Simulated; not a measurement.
# An In vacancy in bixbyite In2O3, 79 atoms, charge 0, part 2 of 4

unnamed code, PAW. The steps go on from the part before.

## (3) HSE06 on the final geometry

Input file in.yaml:

```yaml
crystal:
  lattice:
    - [10.161438, 0.000000, 0.000000]
    - [0.000000, 10.161438, 0.000000]
    - [0.000000, 0.000000, 10.161438]
  atoms:
    - { symbol: In, position: [0.251364, 0.251250, 0.252685] }
    - { symbol: In, position: [0.466651, 0.000055, 0.250477] }
    - { symbol: In, position: [0.031754, 0.000166, 0.750311] }
    - { symbol: In, position: [0.250497, 0.466921, 0.001777] }
    - { symbol: In, position: [0.748682, 0.033993, 0.001056] }
    - { symbol: In, position: [0.999395, 0.249555, 0.466882] }
    - { symbol: In, position: [0.999260, 0.750610, 0.033575] }
    - { symbol: In, position: [0.034268, 0.500164, 0.250292] }
    - { symbol: In, position: [0.249214, 0.033134, 0.500700] }
    - { symbol: In, position: [0.499721, 0.252502, 0.036519] }
    - { symbol: In, position: [0.747145, 0.539216, 0.003289] }
    - { symbol: In, position: [0.249153, 0.967012, 0.000072] }
    - { symbol: In, position: [0.499624, 0.249113, 0.534580] }
    - { symbol: In, position: [0.533018, 0.999849, 0.750342] }
    - { symbol: In, position: [0.966556, 0.000434, 0.250374] }
    - { symbol: In, position: [0.748916, 0.251223, 0.251275] }
    - { symbol: In, position: [0.747450, 0.461184, 0.497930] }
    - { symbol: In, position: [0.250145, 0.532962, 0.499537] }
    - { symbol: In, position: [0.998611, 0.750206, 0.532871] }
    - { symbol: In, position: [0.998904, 0.250010, 0.968241] }
    - { symbol: In, position: [0.250273, 0.749583, 0.248254] }
    - { symbol: In, position: [0.500471, 0.747038, 0.463495] }
    - { symbol: In, position: [0.248490, 0.249663, 0.750601] }
    - { symbol: In, position: [0.464260, 0.500015, 0.750519] }
    - { symbol: In, position: [0.747493, 0.750360, 0.748849] }
    - { symbol: In, position: [0.248446, 0.750454, 0.749950] }
    - { symbol: In, position: [0.749771, 0.749774, 0.249576] }
    - { symbol: In, position: [0.747619, 0.249990, 0.752225] }
    - { symbol: In, position: [0.964800, 0.500111, 0.750570] }
    - { symbol: In, position: [0.748828, 0.966503, 0.499901] }
    - { symbol: In, position: [0.499381, 0.751165, 0.966569] }
    - { symbol: O, position: [0.389554, 0.152164, 0.383510] }
    - { symbol: O, position: [0.621525, 0.331953, 0.392117], spin: 0.167 }
    - { symbol: O, position: [0.108714, 0.154015, 0.618753] }
    - { symbol: O, position: [0.378922, 0.387567, 0.152819], spin: 0.167 }
    - { symbol: O, position: [0.377660, 0.612671, 0.347715], spin: 0.167 }
    - { symbol: O, position: [0.617460, 0.109348, 0.155036] }
    - { symbol: O, position: [0.154149, 0.381671, 0.391740] }
    - { symbol: O, position: [0.344078, 0.381526, 0.611510] }
    - { symbol: O, position: [0.154055, 0.618549, 0.109164] }
    - { symbol: O, position: [0.109202, 0.345284, 0.119332] }
    - { symbol: O, position: [0.118857, 0.110164, 0.345934] }
    - { symbol: O, position: [0.345315, 0.118397, 0.110905] }
    - { symbol: O, position: [0.620646, 0.668063, 0.110112], spin: 0.167 }
    - { symbol: O, position: [0.389104, 0.847861, 0.117287] }
    - { symbol: O, position: [0.847498, 0.883741, 0.109510] }
    - { symbol: O, position: [0.666340, 0.370316, 0.093393], spin: 0.167 }
    - { symbol: O, position: [0.881133, 0.111002, 0.846682] }
    - { symbol: O, position: [0.654417, 0.116439, 0.613081] }
    - { symbol: O, position: [0.847527, 0.116659, 0.391167] }
    - { symbol: O, position: [0.380870, 0.110049, 0.655198] }
    - { symbol: O, position: [0.889324, 0.345677, 0.620535] }
    - { symbol: O, position: [0.889652, 0.154599, 0.119321] }
    - { symbol: O, position: [0.884861, 0.389557, 0.345953] }
    - { symbol: O, position: [0.884681, 0.610932, 0.154573] }
    - { symbol: O, position: [0.108705, 0.846236, 0.881991] }
    - { symbol: O, position: [0.115680, 0.609764, 0.653997] }
    - { symbol: O, position: [0.115793, 0.390452, 0.846972] }
    - { symbol: O, position: [0.108998, 0.654872, 0.381897] }
    - { symbol: O, position: [0.617698, 0.890949, 0.345825] }
    - { symbol: O, position: [0.118411, 0.890289, 0.154605] }
    - { symbol: O, position: [0.345396, 0.881428, 0.389955] }
    - { symbol: O, position: [0.153014, 0.882026, 0.610228] }
    - { symbol: O, position: [0.343908, 0.618566, 0.889082] }
    - { symbol: O, position: [0.388197, 0.345456, 0.882760] }
    - { symbol: O, position: [0.607267, 0.154302, 0.883547] }
    - { symbol: O, position: [0.153120, 0.118240, 0.890676] }
    - { symbol: O, position: [0.889144, 0.654579, 0.880293] }
    - { symbol: O, position: [0.880940, 0.889298, 0.654318] }
    - { symbol: O, position: [0.654471, 0.883584, 0.888328] }
    - { symbol: O, position: [0.607322, 0.845387, 0.617176] }
    - { symbol: O, position: [0.388353, 0.654550, 0.617586] }
    - { symbol: O, position: [0.890133, 0.846141, 0.381598] }
    - { symbol: O, position: [0.615872, 0.610565, 0.844167] }
    - { symbol: O, position: [0.616235, 0.389882, 0.657700] }
    - { symbol: O, position: [0.380745, 0.890042, 0.845645] }
    - { symbol: O, position: [0.843177, 0.617153, 0.608173] }
    - { symbol: O, position: [0.667160, 0.629441, 0.405677], spin: 0.167 }
    - { symbol: O, position: [0.843530, 0.382954, 0.893164] }
  symmetry: { detect: false }
kpoints:
  mp_grid: { grid: [1, 1, 1], shift: [0.25, 0.25, 0.25] }
hamiltonian:
  xc: hse06
magnetization:
  spin_polarized: true
scf:
  occupations: { method: fermi_dirac, width: 0.01 }
output:
  forces: true
  eigenvalues: true
  populations: true
  eigenstates: { kpoints: [[0.25, 0.25, 0.25]], e_range: [-6.0, 6.0], localisation: true }
```

Launch:

```
$ dft run in.yaml --threads 4 --pin off --max-ram 42750MiB --runs-dir r --events-out ev --progress --plain --backend cuda --devices 0, --max-vram 37GiB
```

Log:

```text
Pseudopotentials: kind: paw
Functional definition: HSE06
  parameter a = 0.25
  parameter omega = 0.11/bohr
  exchange = pbe_x - a*pbe_x_sr(omega) + a*exact_x_sr(omega)
  correlation = pbe_c
Crystal: 79 atoms, lattice volume = 1049.217 Å³
Basis set: ecut = 420 eV, 20377 PW (Γ), exchange–correlation on 144×144×144 points (8 copies of the dense FFT grid, shifted against one another)
Bands: 426, of which v1, the nominal top of the filled ones, is band 346 counted from 1 (345 counted from 0)
Symmetry: 1 space group operations
k-points: 1
Non-local potential: In, projectors of the file, l = 0: 2, l = 1: 2, l = 2: 2, l = 3: 2
Non-local potential: O, projectors of the file, l = 0: 2, l = 1: 2, l = 2: 1
PAW form: soft (Blöchl's): semilocal exchange-correlation on the pseudo side does not see the compensation charge
PAW frozen core: In, regenerated for the run's functional, and the local potential with it (the file was generated under x = pbe(κ = 0.804, μ = 0.2195149727645171), c = pbe(β = 0.06672455060314922))
PAW frozen core: O, regenerated for the run's functional, and the local potential with it (the file was generated under x = pbe(κ = 0.804, μ = 0.2195149727645171), c = pbe(β = 0.06672455060314922))
PAW one-centre angular grid: In, 590 points (default); XC on 64 Gauss nodes
PAW one-centre angular grid: O, 110 points (default); XC on 96 Gauss nodes
Initial density: superposition of atomic densities (chi_scale 0.1, normalization cell, long waves kept (reshape's long-wave potential 0.32 eV rms))
Starting moments: Σ|m| = 1.002 μB on 6 of 79 sites
Initial wavefunctions: pseudopotential atomic-orbital guess
Functional: x = pbe(κ = 0.804, μ = 0.2195149727645171), c = pbe(β = 0.06672455060314922), warm-up for x = pbe(κ = 0.804, μ = 0.2195149727645171) + 0.25 (exact − pbe) at short range (hse, ω = 0.20786987370883472 Å⁻¹), c = pbe(β = 0.06672455060314922); HSE06 as pw.x's `hse` composes it (authors' and Libxc's form: `xc: wpbeh`)
iter 1 solved again at ethr=7.33e-3 eV; its pass at ethr=1.00e-1 eV (dr2=5.06e1 eV) is discarded
SCF iter   1: F=—  HF=-200778.953554 eV  |F-HF|=—  |Δ(HF+E_count)|=         —  Δρ=4.00e-2 (↑3.56e-2 ↓4.00e-2)  dr2=4.83e1  dr2_m=8.51e-1  M=2.352 μB ∫|m|=2.425 μB  β_m=0.30  ethr=7.33e-3  ⟨swp⟩=5.0  Hψ=4256  notcnv=0
preconditioner: auto → Kerker (q_TF=auto, 2.545 Å⁻¹)  [metal: Δε(μ)=0.015 eV  Ē_g=16.665 eV  σ=0.010 eV  W_gap=0.35  n_scr=256 (ndim 8)  ℏωp=30.1 eV  f_vac=0.011  D(μ)=43.85/eV (n_scr^D=364)]
spin=Collinear: Kerker preconditioning applied to the charge; magnetization (m = ρ↑ − ρ↓) channel mixes plain (no charge-response kernel on spin).
SCF iter   2: F=—  HF=-200773.310388 eV  |F-HF|=—  |Δ(HF+E_count)|=    5.64e0  Δρ=2.76e-2 (↑2.63e-2 ↓2.76e-2)  dr2=2.43e1  dr2_m=5.31e-1  M=3.000 μB ∫|m|=3.070 μB  β_m=1.00  ethr=6.99e-3  ⟨swp⟩=4.0  Hψ=1755  notcnv=0
preconditioner: auto → none  [insulator: Δε(μ)=0.042 eV  Ē_g=16.504 eV  σ=0.010 eV  W_gap=0.78  n_scr=256 (ndim 8)  ℏωp=30.1 eV  f_vac=0.010  D(μ)=19.42/eV (n_scr^D=92)]
SCF iter   3: F=—  HF=-200770.906966 eV  |F-HF|=—  |Δ(HF+E_count)|=    2.40e0  Δρ=2.86e-2 (↑2.00e-2 ↓2.86e-2)  dr2=3.46e1  dr2_m=7.82e-1  M=1.329 μB ∫|m|=1.725 μB  β_m=0.30  ethr=3.51e-3  ⟨swp⟩=6.0  Hψ=2072  notcnv=0
SCF iter   4: F=—  HF=-200769.213653 eV  |F-HF|=—  |Δ(HF+E_count)|=    1.69e0  Δρ=2.46e-2 (↑1.96e-2 ↓2.46e-2)  dr2=2.75e1  dr2_m=6.54e-1  M=1.078 μB ∫|m|=1.756 μB  β_m=0.30  ethr=3.51e-3  ⟨swp⟩=4.5  Hψ=1907  notcnv=0
SCF iter   5: F=—  HF=-200767.177056 eV  |F-HF|=—  |Δ(HF+E_count)|=    2.04e0  Δρ=1.53e-2 (↑6.52e-3 ↓1.53e-2)  dr2=5.47e0  dr2_m=3.31e-1  M=2.850 μB ∫|m|=3.028 μB  β_m=0.30  ethr=3.51e-3  ⟨swp⟩=3.0  Hψ=1743  notcnv=0
SCF iter   6: F=—  HF=-200767.177471 eV  |F-HF|=—  |Δ(HF+E_count)|=   4.14e-4  Δρ=1.93e-2 (↑4.98e-3 ↓1.93e-2)  dr2=6.32e0  dr2_m=8.13e-1  M=2.998 μB ∫|m|=3.221 μB  β_m=0.30  ethr=7.92e-4  ⟨swp⟩=6.0  Hψ=1993  notcnv=0
SCF iter   7: F=—  HF=-200766.974432 eV  |F-HF|=—  |Δ(HF+E_count)|=   2.03e-1  Δρ=1.32e-2 (↑2.89e-3 ↓1.32e-2)  dr2=3.25e0  dr2_m=3.76e-1  M=3.000 μB ∫|m|=3.221 μB  β_m=0.30  ethr=7.92e-4  ⟨swp⟩=4.0  Hψ=1727  notcnv=0
SCF iter   8: F=—  HF=-200766.970068 eV  |F-HF|=—  |Δ(HF+E_count)|=   4.36e-3  Δρ=9.59e-3 (↑2.61e-3 ↓9.59e-3)  dr2=1.81e0  dr2_m=2.03e-1  M=3.000 μB ∫|m|=3.240 μB  β_m=0.30  ethr=4.71e-4  ⟨swp⟩=5.0  Hψ=1752  notcnv=0
SCF iter   9: F=—  HF=-200766.997046 eV  |F-HF|=—  |Δ(HF+E_count)|=   2.70e-2  Δρ=6.40e-3 (↑2.12e-3 ↓6.40e-3)  dr2=6.95e-1  dr2_m=1.05e-1  M=2.996 μB ∫|m|=3.247 μB  β_m=0.30  ethr=2.61e-4  ⟨swp⟩=13.5  Hψ=1860  notcnv=1  defer=3
[... 4 lines left out ...]
spin-set hold released at iteration 12 (site moments contracting): the magnetisation degrees of freedom join the quasi-Newton model from the next iteration; the mixer history was flushed
[... 7 lines left out ...]
Initial density: handed on by an earlier stage of this run
Starting moments: Σ|m| = 1.002 μB on 6 of 79 sites; this step starts from the density that it was given
Initial wavefunctions: those handed on with the density
Functional: x = pbe(κ = 0.804, μ = 0.2195149727645171) + 0.25 (exact − pbe) at short range (hse, ω = 0.20786987370883472 Å⁻¹), c = pbe(β = 0.06672455060314922); HSE06 as pw.x's `hse` composes it (authors' and Libxc's form: `xc: wpbeh`)
Exchange kernel: α = 0.2500, screened, ω = 0.2079 Å⁻¹, Wigner–Seitz truncation, v(0) = 913.4893 eV·Å³, q-mesh 1×1×1, nearest image of the exchange supercell L = 10.16 Å, pair-density grid 50×50×50, without the augmentation charges, whose exchange is taken in its separable form (sized by the pseudopotential files, 72×72×72 at the most)
Frozen-core exchange: fock
[... from here the SCF cycle lines were not kept, up to the last twenty ...]
preconditioner: auto → none  [insulator: Δε(μ)=0.610 eV  Ē_g=18.553 eV  σ=0.010 eV  W_gap=1.00  n_scr=256 (ndim 8)  ℏωp=30.1 eV  f_vac=0.062  D(μ)=0.00/eV (n_scr^D=0)]
hybrid outer 1: dexx = +1.250e0 eV, tail = 1.47e-3 eV
preconditioner: auto → none  [insulator: Δε(μ)=0.732 eV  Ē_g=18.561 eV  σ=0.010 eV  W_gap=1.00  n_scr=256 (ndim 8)  ℏωp=30.1 eV  f_vac=0.069  D(μ)=0.00/eV (n_scr^D=0)]
[... 2 lines left out ...]
SCF 3 converged in 22 iterations: F = -200878.189296 eV  dr2 = 1.24e-10
  Residual-converged pass: ⟨swp⟩=3.0  Hψ=1611  notcnv=0  max |occ|·‖R‖ = 2.3e-7 eV (tolerance 2.7e-7 eV)  dr2=1.35e-10  dr2_m=9.66e-12  dr2_onsite=6.02e-12  max |Δocc| = 1.7e-25
hybrid outer 2: dexx = +5.879e-4 eV, tail = 9.72e-7 eV, Δε = 2.95e-2 eV (about 1.67e-3 eV left of the loop's levels), ΔF = 2.18e-2 eV/Å (tail 2.12e-3)
[... 1 line left out ...]
preconditioner: auto → none  [insulator: Δε(μ)=0.734 eV  Ē_g=18.561 eV  σ=0.010 eV  W_gap=1.00  n_scr=256 (ndim 8)  ℏωp=30.1 eV  f_vac=0.069  D(μ)=0.00/eV (n_scr^D=0)]
[... 1 line left out ...]
SCF iter   3: F=—  HF=-200878.189299 eV  |F-HF|=—  |Δ(HF+E_count)|=   2.03e-8  Δρ=4.06e-6 (↑3.19e-6 ↓4.06e-6)  dr2=9.72e-7  dr2_m=1.64e-8  M=3.000 μB ∫|m|=3.534 μB  β_m=0.50  ethr=3.01e-11  ⟨swp⟩=7.0  Hψ=2156  notcnv=0  defer=6
SCF iter   4: F=—  HF=-200878.189299 eV  |F-HF|=—  |Δ(HF+E_count)|=   1.93e-7  Δρ=6.88e-6 (↑4.15e-7 ↓6.88e-6)  dr2=1.10e-6  dr2_m=1.21e-7  M=3.000 μB ∫|m|=3.534 μB  β_m=0.45  ethr=3.01e-11  ⟨swp⟩=6.0  Hψ=2092  notcnv=0  defer=6
SCF iter   5: F=—  HF=-200878.189299 eV  |F-HF|=—  |Δ(HF+E_count)|=   1.22e-7  Δρ=6.99e-6 (↑7.75e-7 ↓6.99e-6)  dr2=1.30e-6  dr2_m=1.10e-7  M=3.000 μB ∫|m|=3.534 μB  β_m=0.73  ethr=3.01e-11  ⟨swp⟩=6.5  Hψ=1921  notcnv=0  defer=6
SCF iter   6: F=—  HF=-200878.189299 eV  |F-HF|=—  |Δ(HF+E_count)|=   2.29e-7  Δρ=2.75e-6 (↑6.81e-7 ↓2.75e-6)  dr2=2.03e-7  dr2_m=1.83e-8  M=3.000 μB ∫|m|=3.534 μB  β_m=0.63  ethr=3.01e-11  ⟨swp⟩=6.0  Hψ=1907  notcnv=0  defer=6
SCF iter   7: F=—  HF=-200878.189299 eV  |F-HF|=—  |Δ(HF+E_count)|=   3.50e-8  Δρ=1.12e-6 (↑2.61e-7 ↓1.12e-6)  dr2=2.84e-8  dr2_m=3.90e-9  M=3.000 μB ∫|m|=3.534 μB  β_m=0.63  ethr=1.90e-11  ⟨swp⟩=5.5  Hψ=1765  notcnv=0  defer=6
SCF iter   8: F=—  HF=-200878.189299 eV  |F-HF|=—  |Δ(HF+E_count)|=   1.54e-8  Δρ=4.74e-7 (↑1.79e-7 ↓4.74e-7)  dr2=3.48e-9  dr2_m=7.28e-10  M=3.000 μB ∫|m|=3.534 μB  β_m=0.69  ethr=2.26e-12  ⟨swp⟩=6.0  Hψ=2165  notcnv=0  defer=6
SCF iter   9: F=—  HF=-200878.189299 eV  |F-HF|=—  |Δ(HF+E_count)|=   2.42e-9  Δρ=4.46e-7 (↑1.00e-7 ↓4.46e-7)  dr2=4.06e-9  dr2_m=5.33e-10  M=3.000 μB ∫|m|=3.534 μB  β_m=0.82  ethr=4.05e-12 (applied; sched 1.00e-12)  ⟨swp⟩=4.0  Hψ=1814  notcnv=0
SCF iter  10: F=—  HF=-200878.189299 eV  |F-HF|=—  |Δ(HF+E_count)|=   1.43e-9  Δρ=2.38e-7 (↑1.81e-7 ↓2.38e-7)  dr2=1.90e-9  dr2_m=9.33e-11  M=3.000 μB ∫|m|=3.534 μB  β_m=0.67  ethr=3.78e-12 (applied; sched 1.00e-12)  ⟨swp⟩=4.5  Hψ=1670  notcnv=0
SCF iter  11: F=—  HF=-200878.189299 eV  |F-HF|=—  |Δ(HF+E_count)|=  1.75e-10  Δρ=1.53e-7 (↑4.99e-8 ↓1.53e-7)  dr2=2.01e-10  dr2_m=8.08e-11  M=3.000 μB ∫|m|=3.534 μB  β_m=0.84  ethr=3.37e-12 (applied; sched 1.00e-12)  ⟨swp⟩=2.0  Hψ=1543  notcnv=0
SCF iter  12: F=-200878.189299 eV  HF=-200878.189299 eV  |F-HF|=2.33e-10  |Δ(HF+E_count)|=  3.78e-10  Δρ=1.11e-7 (↑8.37e-8 ↓1.11e-7)  dr2=4.36e-10  dr2_m=1.55e-11  M=3.000 μB ∫|m|=3.534 μB  ethr=3.37e-12 (applied; sched 1.00e-12)  ⟨swp⟩=2.5  Hψ=1545  notcnv=0
SCF 4 converged in 12 iterations: F = -200878.189299 eV  dr2 = 4.36e-10
  Residual-converged pass: ⟨swp⟩=3.0  Hψ=1804  notcnv=0  max |occ|·‖R‖ = 1.9e-7 eV (tolerance 2.7e-7 eV)  dr2=4.80e-10  dr2_m=1.77e-11  dr2_onsite=1.90e-11  max |Δocc| = 2.4e-25
hybrid outer 3: dexx = +2.719e-6 eV, tail = 5.77e-9 eV, Δε = 2.04e-3 eV (about 2.16e-4 eV left of the loop's levels), ΔF = 1.76e-3 eV/Å (tail 3.50e-4)
NSCF: frozen V_eff on 1 k-points
this state was not tested for a lower state beside it, because the functional holds exact exchange (a hybrid, or Hartree-Fock), whose exchange loop this test does not read (fock_operator); the stability check (scf.self_checks: high) cannot read this state: a pseudopotential is PAW: the check reads norm-conserving sets alone
hybrid SCF converged: 3 outer / 44 inner (+34 warm-up), last move |dexx| = 2.72e-6 eV, tail = 5.77e-9 eV
Magnetization: 3.0000 μB (347.0000 up, 344.0000 down)
Absolute magnetization: 3.5388 μB (∫|ρ↑−ρ↓|, with the PAW one-centre terms)
Spin contamination: 0.0290 ħ² per cell (⟨S²⟩ above its minimum at these occupations)
Per-site moments (μB) at R_I (Å): [(-0.0003540622193389417, 0.8874562569353556), (5.4970440859744365e-5, 0.8772084120002714), (-5.04638034879331e-5, 0.8817425686004268), (-0.00043256624913998377, 0.8774765440225376), (-5.714548142844857e-5, 0.880259870395583), (3.649079257361421e-5, 0.8806669531479224), (4.127406311132411e-5, 0.8802370513333079), (-0.00010128129813507054, 0.8763075356570631), (0.0 [...]
Free energy (F): -200878.189299 eV
Harris-Foulkes:  -200878.189299 eV  (|F-HF|=2.33e-10)
Internal energy: -200878.189299 eV  (E = F + TS)
E sigma→0 (E₀):  -200878.189299 eV
Fermi energy:    8.011929 eV
--- Per-component energies (eV) ---
  E_band       = -1569.806156
  E_kinetic    = 16068.098525
  E_local      = -49951.709723  (includes V_loc(G=0)·N_el)
  E_nonlocal   = 13784.805668
  E_hartree    = 19454.951234
  E_xc         = -8090.643751
  E_vxc        = -6002.031435  (∫ρ·V_xc dr)
  E_exx        = -1943.245359  (= α·E_x^exact, valence–valence)
  E_paw        = -136873.745720  (= ΣΔE_a)
  E_vpaw       = -10492.496421  (= ΣTr[D̂ρ^β])
  E_aug_tail   = 0.115157  (compensation charges beyond the density's cutoff)
  E_ewald      = -53341.383743
  E_core_change = 14.568414  (= ΣΔE_core)
  E_smearing   = -0.000000  (= −TS)
  E_closure    = -0.000002  (closes the sum)
  Σ components = -200878.189299   (vs F -200878.189299, Δ=0.00e0)
--- Forces (eV/Å), atoms counted from 1 ---
  atom   1  In    -0.06340107    -0.12524722     0.04864098
  atom   2  In    -0.19033584     0.05048922    -0.05988377
[... 7 atoms left out ...]
  atom  10  In    -0.93831335    -0.74142211    -0.35091745
  atom  11  In     0.27892175     1.20283063    -0.50649244
[... 4 atoms left out ...]
  atom  16  In     0.26291343    -0.61998129     1.05263622
  atom  17  In     0.31781142    -1.26286378     0.52148252
[... 4 atoms left out ...]
  atom  22  In    -0.77218324     0.91632165     0.50239141
[... 4 atoms left out ...]
  atom  27  In     0.25962152     0.61025553    -1.14031875
[... 5 atoms left out ...]
  atom  33  O      0.27536505     0.19931672    -0.16326438
[... 1 atom left out ...]
  atom  35  O      0.17223657     0.10847589     0.04356669
  atom  36  O      0.26545590    -0.14591138    -0.07220481
[... 7 atoms left out ...]
  atom  44  O      0.31473789    -0.16459474     0.17213507
[... 2 atoms left out ...]
  atom  47  O      0.08086367     0.22285793    -0.08681810
[... 29 atoms left out ...]
  atom  77  O     -0.35079392     0.03862311    -0.43438528
  atom  78  O      0.02049775    -0.21395069     0.13161815
  atom  79  O     -0.36062496    -0.01131645     0.40562401
  max |Σ_I F_I| component: 2.97e-5 eV/Å
--- Band table (eV) ---
  k-point 0 ↑: bands = [... 333 lower levels ..., "6.8841", "6.9064", "6.9252", "6.9442", "6.9577", "6.9701", "6.9865", "7.0017", "7.0212", "7.0595", "7.0916", "7.1105", "7.1229", "7.2233", "10.8341", "12.2732", "12.3155", "12.4087", "13.3574", "13.3946", "13.4375", "13.9447", "13.9909", "14.0441", ... 69 higher levels ...]
  k-point 0 ↓: bands = [... 333 lower levels ..., "7.0010", "7.0146", "7.0223", "7.0313", "7.0612", "7.1051", "7.1180", "7.1467", "7.2096", "7.2630", "7.6450", "8.3788", "8.4942", "8.6259", "10.9013", "12.3384", "12.3531", "12.4630", "13.4111", "13.4355", "13.5113", "14.0084", "14.0316", "14.0643", ... 69 higher levels ...]
--- Löwdin populations: 79 sites ---
  site symbol       q [e]    m [muB]
     0     In     11.7264    -0.0137
     1     In     11.7266    -0.0033
[... 7 atoms left out ...]
     9     In     11.7249    -0.0293
    10     In     11.7228    -0.0256
[... 4 atoms left out ...]
    15     In     11.7252    -0.0165
[... 16 atoms left out ...]
    32      O      6.8017     0.0501
[... 1 atom left out ...]
    34      O      6.6537     0.4356
    35      O      6.5931     0.5569
[... 7 atoms left out ...]
    43      O      6.7986     0.0627
[... 2 atoms left out ...]
    46      O      6.4428     0.8320
[... 30 atoms left out ...]
    77      O      6.4423     0.8324
[... 1 atom left out ...]
  spilling = 0.003298 (of n_electrons = 691.000000)
```

Run time: 1.9 min. Hardware: 1 × NVIDIA H100 80GB HBM3 with 4 threads of AMD EPYC 7R13, shared host; peak host memory 3.9 GiB.

At the single k point (¼, ¼, ¼) the filled levels end at 7.645 eV and the empty ones begin at 8.379 eV, a spacing of 0.73 eV. This point lies off Γ, so the spacing can exceed the gap by much.

The states next to the gap (eigenstates.tsv), from the top filled level:

```tsv
level (eV)	spin	filling	atoms sharing it	main element	its share	largest atom
-0.50	down	1.00	36.2	O	0.93	–
-0.44	down	1.00	9.8	O	0.94	O44 (0.24)
-0.42	up	1.00	23.1	O	0.92	–
-0.38	down	1.00	19.4	O	0.93	O33 (0.13)
0.00	down	1.00	5.5	O	0.95	O35 (0.34)
0.73	down	0.00	4.1	O	0.95	O78 (0.46)
0.85	down	0.00	4.2	O	0.96	O47 (0.44)
0.98	down	0.00	6.2	O	0.95	O36 (0.25)
```

The largest force by HSE06 is 1.40 eV/Å, on In17: the geometry is not this level's minimum.

Where the spin sits (Löwdin, μB): O78 +0.83, O47 +0.83, O36 +0.56, O35 +0.44, O79 +0.11, O77 +0.11.

[end of part 2 of 4]
